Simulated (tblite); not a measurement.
**CH8AlBNP (SMILES C[B]([AlH2])NP): a chain of runs**

Wanted: the harmonic vibrations (GFN2-xTB), then the harmonic vibrations of CH8AlBNP. The setting varied is the displacement. The job is set up through a Python script.

The calculation is run with tblite 0.8.0.

6 further runs of the same task are left out: 6 set aside as unsound or not needed.

## Step 1: The structure to begin with

The species is CH8AlBNP (13 atoms), meant as a singlet with charge 0. SMILES: `C[B]([AlH2])NP`. Geometry: optimised at GFN2-xTB. This is one conformer, not always the lowest.

Bond lengths: C1–B2 1.582 Å, B2–Al3 2.080 Å, B2–N4 1.408 Å, N4–P5 1.732 Å, C1–H6 1.092 Å, C1–H7 1.092 Å, C1–H8 1.088 Å, Al3–H9 1.567 Å, Al3–H10 1.588 Å, N4–H11 1.021 Å, P5–H12 1.403 Å, P5–H13 1.403 Å. Some angles: C1–B2–Al3 138.9°, C1–B2–N4 118.4°, Al3–B2–N4 102.7°, B2–N4–P5 132.2°, B2–C1–H6 110.8°, B2–C1–H7 110.8°, B2–C1–H8 113.9°, B2–Al3–H9 133.9°, B2–Al3–H10 112.2°, B2–N4–H11 116.5°.

## Step 2: The harmonic vibrations at GFN2-xTB (run 2)

Input file run.py:

```python
"""GFN2-xTB harmonic vibrations"""
import json
import numpy as np
from tblite.interface import Calculator
from ase.data import atomic_masses

symbols = ["C", "B", "Al", "N", "P", "H", "H", "H", "H", "H", "H", "H", "H"]
numbers = np.array([6, 5, 13, 7, 15, 1, 1, 1, 1, 1, 1, 1, 1])
positions = np.array([  # bohr
    [-2.607314, 0.970841, -1.152886],
    [-0.266221, -0.719128, -0.378157],
    [1.008239, -4.407593, -0.845783],
    [1.671465, 0.391222, 1.068548],
    [2.069367, 3.411976, 2.262019],
    [-3.557721, 1.718065, 0.519344],
    [-1.998453, 2.606794, -2.253128],
    [-4.020674, -0.024444, -2.266800],
    [-0.076396, -6.793407, -2.222673],
    [3.652757, -4.871293, 0.493239],
    [3.156234, -0.747542, 1.538509],
    [1.395810, 4.707750, 0.048825],
    [-0.388545, 3.690994, 3.216722],
])

xtb = Calculator("GFN2-xTB", numbers, positions, charge=0, uhf=0)
xtb.set("verbosity", 0)
xtb.set("accuracy", 0.01)
sp = xtb.singlepoint()
h = 0.002  # bohr
n = positions.size
H, D = np.zeros((n, n)), np.zeros((n, 3))
for a in range(n):
    g, d = [], []
    for sign in (1, -1):
        x = positions.ravel().copy()
        x[a] += sign * h
        xtb.update(x.reshape(-1, 3))
        y = xtb.singlepoint()
        g.append(y.get('gradient').ravel())
        d.append(y.get('dipole'))
    H[a], D[a] = (g[0] - g[1]) / (2 * h), (d[0] - d[1]) / (2 * h)
mass = np.repeat(atomic_masses[numbers], 3)
H = (H + H.T) / 2 / np.sqrt(np.outer(mass, mass))
# project out translations and rotations
com = positions - atomic_masses[numbers] @ positions / atomic_masses[numbers].sum()
T = [np.tile(v, len(numbers)) for v in np.eye(3)] + [np.cross(com, v).ravel() for v in np.eye(3)]
U, sv, _ = np.linalg.svd((np.array(T) * np.sqrt(mass)).T)
Q = U[:, (sv > 1e-3 * sv.max()).sum():]
w, V = np.linalg.eigh(Q.T @ H @ Q)
freq = np.sign(w) * np.sqrt(np.abs(w)) * 5140.487
inten = (((Q @ V).T / np.sqrt(mass)) @ D) ** 2
inten = inten.sum(axis=1) * 974.88
print(f"E = {sp.get('energy'):.8f} Eh, max gradient {np.abs(sp.get('gradient')).max():.2e} Eh/bohr")
print("mode   frequency/cm^-1   IR/(km/mol)")
for i, (v, s) in enumerate(zip(freq, inten), 1):
    print(f"{i:4d} {v:14.2f} {s:14.3f}")
zpe = freq[freq > 0].sum() / 2 / 219474.63
print(f"imaginary modes: {(freq < -10).sum()}, zero-point energy {zpe:.6f} Eh = {zpe * 2625.4996:.4f} kJ/mol")
out = {k: np.asarray(sp.get(k)).tolist() for k in ("energy", "gradient", "charges", "dipole", "orbital-energies", "orbital-occupations")}
out.update(symbols=symbols, positions=(positions * 0.529177210903).tolist(), frequencies=freq.tolist(), intensities=inten.tolist(), zpe=zpe)
json.dump(out, open("results.json", "w"))
```

The run is started by

```bash
$ python run.py
```

The log of the run:

```text
E = -13.95364129 Eh, max gradient 2.32e-05 Eh/bohr
mode   frequency/cm^-1   IR/(km/mol)
   1          61.26          0.004
   2         107.87          1.322
   3         112.96          0.862
   4         164.26          8.001
   5         188.60          1.232
   6         200.31          1.158
   7         290.25         15.872
   8         307.73          2.773
   9         458.11         83.795
  10         522.80          0.322
  11         551.48        107.789
  12         643.26         40.091
  13         703.73        212.533
  14         735.29        325.163
  15         802.67          2.148
  16         871.78          5.143
  17         882.72          7.166
  18         908.79          9.967
  19        1025.58         29.001
  20        1157.78         10.277
  21        1243.18         86.540
  22        1298.98        154.883
  23        1380.19         18.320
  24        1481.45          1.724
  25        1492.27          2.625
  26        1589.92        376.641
  27        1706.75        640.210
  28        2207.25        124.544
  29        2261.32        206.887
  30        2970.26         22.848
  31        2982.02         31.803
  32        3024.69         21.437
  33        3228.00         19.131
imaginary modes: 0, zero-point energy 0.085576 Eh = 224.6798 kJ/mol
```

Wall time 0.6 s (1 thread of Arm Neoverse V1, shared host).

## Step 3: The harmonic vibrations at GFN2-xTB (run 3)

Input file job.py:

```python
import json
import numpy as np
from tblite.interface import Calculator
from ase.data import atomic_masses

symbols = ["C", "B", "Al", "N", "P", "H", "H", "H", "H", "H", "H", "H", "H"]
numbers = np.array([6, 5, 13, 7, 15, 1, 1, 1, 1, 1, 1, 1, 1])
positions = np.array([  # bohr
    [-2.607314, 0.970841, -1.152886],
    [-0.266221, -0.719128, -0.378157],
    [1.008239, -4.407593, -0.845783],
    [1.671465, 0.391222, 1.068548],
    [2.069367, 3.411976, 2.262019],
    [-3.557721, 1.718065, 0.519344],
    [-1.998453, 2.606794, -2.253128],
    [-4.020674, -0.024444, -2.266800],
    [-0.076396, -6.793407, -2.222673],
    [3.652757, -4.871293, 0.493239],
    [3.156234, -0.747542, 1.538509],
    [1.395810, 4.707750, 0.048825],
    [-0.388545, 3.690994, 3.216722],
])

calc = Calculator("GFN2-xTB", numbers, positions, charge=0, uhf=0)
calc.set("verbosity", 0)
calc.set("accuracy", 0.01)
result = calc.singlepoint()
h = 0.005  # bohr
n = positions.size
H, D = np.zeros((n, n)), np.zeros((n, 3))
for a in range(n):
    g, d = [], []
    for sign in (1, -1):
        x = positions.ravel().copy()
        x[a] += sign * h
        calc.update(x.reshape(-1, 3))
        y = calc.singlepoint()
        g.append(y.get('gradient').ravel())
        d.append(y.get('dipole'))
    H[a], D[a] = (g[0] - g[1]) / (2 * h), (d[0] - d[1]) / (2 * h)
mass = np.repeat(atomic_masses[numbers], 3)
H = (H + H.T) / 2 / np.sqrt(np.outer(mass, mass))
# project out translations and rotations
com = positions - atomic_masses[numbers] @ positions / atomic_masses[numbers].sum()
T = [np.tile(v, len(numbers)) for v in np.eye(3)] + [np.cross(com, v).ravel() for v in np.eye(3)]
U, sv, _ = np.linalg.svd((np.array(T) * np.sqrt(mass)).T)
Q = U[:, (sv > 1e-3 * sv.max()).sum():]
w, V = np.linalg.eigh(Q.T @ H @ Q)
freq = np.sign(w) * np.sqrt(np.abs(w)) * 5140.487
inten = (((Q @ V).T / np.sqrt(mass)) @ D) ** 2
inten = inten.sum(axis=1) * 974.88
print(f"E = {result.get('energy'):.8f} Eh, max gradient {np.abs(result.get('gradient')).max():.2e} Eh/bohr")
print("mode   frequency/cm^-1   IR/(km/mol)")
for i, (v, s) in enumerate(zip(freq, inten), 1):
    print(f"{i:4d} {v:14.2f} {s:14.3f}")
zpe = freq[freq > 0].sum() / 2 / 219474.63
print(f"imaginary modes: {(freq < -10).sum()}, zero-point energy {zpe:.6f} Eh = {zpe * 27.211386:.4f} eV")
out = {k: np.asarray(result.get(k)).tolist() for k in ("energy", "gradient", "charges", "dipole", "orbital-energies", "orbital-occupations")}
out.update(symbols=symbols, positions=(positions * 0.529177210903).tolist(), frequencies=freq.tolist(), intensities=inten.tolist(), zpe=zpe)
json.dump(out, open("results.json", "w"))
```

The run is started by

```bash
$ python job.py
```

The log of the run:

```text
E = -13.95364129 Eh, max gradient 2.32e-05 Eh/bohr
mode   frequency/cm^-1   IR/(km/mol)
   1          60.98          0.004
   2         107.86          1.321
   3         112.96          0.862
   4         164.23          8.003
   5         188.59          1.232
   6         200.29          1.157
   7         290.24         15.870
   8         307.73          2.773
   9         458.10         83.797
  10         522.80          0.322
  11         551.47        107.797
  12         643.23         40.085
  13         703.74        212.556
  14         735.29        325.136
  15         802.65          2.148
  16         871.77          5.143
  17         882.70          7.165
  18         908.79          9.967
  19        1025.58         29.000
  20        1157.78         10.276
  21        1243.18         86.488
  22        1298.96        154.936
  23        1380.18         18.320
  24        1481.44          1.724
  25        1492.26          2.625
  26        1589.93        376.639
  27        1706.76        640.210
  28        2207.28        124.544
  29        2261.34        206.886
  30        2970.27         22.848
  31        2982.03         31.804
  32        3024.70         21.436
  33        3228.02         19.131
imaginary modes: 0, zero-point energy 0.085575 Eh = 2.3286 eV
```

Wall time 0.62 s (1 thread of Arm Neoverse V1, shared host).

## Step 4: Results

```
                                    quantity         value
               run 2, GFN2-xTB: total energy  -13.95364 Eh
              run 2, GFN2-xTB: dipole moment        2.49 D
                run 2, GFN2-xTB: HOMO energy      -9.61 eV
                run 2, GFN2-xTB: LUMO energy      -6.74 eV
              run 2, GFN2-xTB: HOMO–LUMO gap       2.87 eV
   run 2, GFN2-xTB: largest force on an atom    0.001 eV/Å
 run 2, GFN2-xTB: lowest harmonic wavenumber       61 cm⁻¹
run 2, GFN2-xTB: highest harmonic wavenumber     3228 cm⁻¹
          run 2, GFN2-xTB: zero-point energy  224.7 kJ/mol
```

All 33 modes (run 2, GFN2-xTB) are real, so the shape is a minimum at this level. All 33 modes (run 3, GFN2-xTB) are real, so the shape is a minimum at this level.
